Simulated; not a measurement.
**CH7FOSi2: ladder of methods at one geometry from a Python script**

How do the methods compare on CH7FOSi2, in result and in cost? Wanted for CH7FOSi2: a ladder of methods at one geometry.

Computed with the Python package of the program. The levels of theory stand in the script.

## 1. The structure

Bond lengths: F1–Si2 1.561 Å, Si2–O3 1.647 Å, O3–C4 1.436 Å, C4–Si5 1.846 Å, Si2–H6 1.479 Å, Si2–H7 1.496 Å, C4–H8 1.076 Å, C4–H9 1.147 Å, Si5–H10 1.491 Å, Si5–H11 1.488 Å, Si5–H12 1.449 Å. Angles (14 of 19 angles, heavy atoms first): F1–Si2–O3 105.2°, Si2–O3–C4 123.6°, O3–C4–Si5 122.8°, F1–Si2–H6 110.5°, F1–Si2–H7 111.4°, O3–Si2–H6 110.9°, O3–Si2–H7 108.6°, O3–C4–H8 107.1°, O3–C4–H9 102.6°, Si5–C4–H8 108.0°, Si5–C4–H9 110.1°, C4–Si5–H10 110.1°, C4–Si5–H11 107.5°, C4–Si5–H12 111.6°.

The script holds or builds the structure itself.

## 2. Script

Contents of methods.py:

```python
'''CH7FOSi2 at several levels of theory.'''

from pathlib import Path

import dft as az
from ase import Atoms
import numpy as np


def main() -> None:
    atoms = Atoms(['F', 'Si', 'O', 'C', 'Si', 'H', 'H', 'H', 'H', 'H', 'H', 'H'], positions=[
        (-2.3467, 0.2864, 0.7362),
        (-1.0825, 0.6043, 1.5947),
        (0.0416, -0.5095, 1.1388),
        (0.2264, -0.9434, -0.2173),
        (1.1363, 0.0571, -1.4731),
        (-1.3921, 0.4834, 3.0358),
        (-0.5495, 1.9705, 1.2986),
        (0.6779, -1.9188, -0.1786),
        (-0.8494, -1.1311, -0.5679),
        (0.5234, 1.4107, -1.5907),
        (2.5287, 0.2377, -0.9795),
        (1.1629, -0.6023, -2.7629),
    ])
    molecule = az.Crystal.molecule_from_ase(atoms)

    calc = molecule.calculation().basis(gaussian='def2-SVP')

    print('functional    E (Ha)        dipole (D)   HOMO (eV)  LUMO (eV)')
    for name in ['blyp', 'lc_wpbe', 'cam_b3lyp', 'lda', 'pbe']:
        rep = calc.functional(name).forces().orbitals().run(runs_dir='runs').report
        lines = Path(rep['orbitals_path']).read_text().splitlines()
        field_of = lambda key: [line.split('=')[1].strip() for line in lines if line.startswith(key)]
        orbitals = [(27.211386 * float(e), s, float(n)) for e, s, n in zip(field_of('Ene='), field_of('Spin='), field_of('Occup='))]
        homo = max(e for e, _, n in orbitals if n > 0.5)
        lumo = min(e for e, _, n in orbitals if n < 0.5)
        dipole = 4.803205 * np.linalg.norm(rep['charge_distribution']['dipole_moment_e_ang'])
        print(f'{name:10s} {rep["free_energy_ev"] / 27.211386246:14.6f} {dipole:9.3f} {homo:11.3f} {lumo:10.3f}')


if __name__ == '__main__':
    main()
```

## 3. The run

Launch:

```
$ python methods.py
```

Output:

```text
functional    E (Ha)        dipole (D)   HOMO (eV)  LUMO (eV)
blyp          -796.006178     0.514      -6.195     -0.050
lc_wpbe       -795.773968     0.583     -10.572      3.053
cam_b3lyp     -796.015745     0.546      -9.205      1.827
lda           -792.162270     0.498      -6.447     -0.465
pbe           -795.528759     0.502      -6.343     -0.235
```

It took 27 s on 1 thread of Arm Neoverse V1, shared host; peak memory 0.35 GiB.

## 4. What each run gave

One row for each of the 5 runs:

```
run  functional  energy (eV)  SCF cycles  CPU time (s)
  1        blyp  -21660.4316          18           5.1
  2     lc_wpbe  -21654.1128          16           6.2
  3   cam_b3lyp  -21660.6919          16           7.4
  4         lda  -21555.8335          18           2.8
  5         pbe  -21647.4403          18           4.8
```

Totals under unlike functionals or potentials can't be compared directly.

The fields below are those of run 1.

## 5. Pictures from the orbitals

The fields below are evaluated on a grid from the run's orbitals.

Frontier orbitals at BLYP/def2-SVP, with the share of their density that lies nearest to each atom:

```
orbital  energy (eV)                                    lies on
   HOMO        -6.20                  O3 52 %; C4 12 %; Si5 8 %
   LUMO        -0.05  O3 16 %; Si2 14 %; H6, H7 about 10 % each
```

ELF in a plane through or near 4 of the atoms.

Ten even steps from '0' (0.00) to '9' (1.00):
```
0000000000000000000000000000
0000000000000000000000000000
0000000000000000000000000000
0000000000111000000000000000
0000000000464100000000000000
0000000000687410000000000000
0000011000477631220001100000
0000156411352343541125651000
0000489853782156741269985000
0000489941298545725179997000
0000268717527313437559996000
0000124407513001315148873000
0000001221154001797732210000
0000000135897104999950000000
0000000025898106999970000000
0000000002574003999960000000
0000000000221000698620000000
0000000000000000021000000000
0000000000000000000000000000
0000000000000000000000000000
```
The map spans 11.8 Å across and 8.6 Å up, centred on the molecule. Atoms in the plane (x, y in Å): Si2 (2.0, -0.2), C4 (-0.5, 0.9), Si5 (-1.8, -0.4), H7 (1.7, -1.7).

On the surface of density 0.002 e/bohr³ the electrostatic potential runs from -1.00 V near O3 to 1.34 V near H8.

## 6. Results

| quantity | value |
| --- | --- |
| runs compared | 5 |
| HOMO-LUMO gap of the mean field (BLYP/def2-SVP) | 6.14 eV |

What this shows: All 5 runs converged (16 to 18 cycles). What to keep in mind:
- The geometry is a force-field or estimated start, not a minimum of this method, and the basis set is short of its limit. A lower total doesn't mark the better method: functionals have no common bound, and MP2 and coupled cluster aren't variational.
- Levels such as HOMO and LUMO are orbital energies: with these approximate functionals they aren't the ionisation energy and electron affinity, and their gap isn't the fundamental gap.
